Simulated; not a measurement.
# Cs: a single-point run

Aim: a sound single-point run of Cs.

Program: an electronic-structure code. Level of theory: DFT, LDA, all-electron LAPW, scalar-relativistic. These are calculated values, not measurements.

### 1 Input and run

File input.yaml:

```yaml
crystal:
  lattice:
    - [0.0, 3.94833574, 3.94833574]
    - [3.94833574, 0.0, 3.94833574]
    - [3.94833574, 3.94833574, 0.0]
  atoms:
    - { symbol: Xx, position: [0.0, 0.0, 0.0] }
kpoints:
  mp_grid: { grid: [8, 8, 8] }
scf:
  occupations: { method: fermi_dirac, width: 0.08 }
  max_iter: 50
hamiltonian:
  xc: lda
  pseudopotentials:
    kind: all_electron
    lapw: { basis_error: 0.00025, muffin_tin_radii: { Cs: 1.675 } }
output:
  forces: true
  stress: true
  eigenvalues: true
```

The run is started by

```
$ dft run input.yaml --threads 1 --pin off --max-ram 2048MiB --backend cpu --events-out ev --progress --plain --runs-dir out
```

What happens when this is run?

The program refused the input before any cycle. Its message: «line 7 column 17: `Xx` is not an element symbol (H … Og, case-exact)»

The element symbol can't be resolved, so no basis or potential can be found for that atom.

Fix: mend the symbol.

The run behind this lasted 0.02 s of wall time on one thread (processor not recorded). The program was a development build.
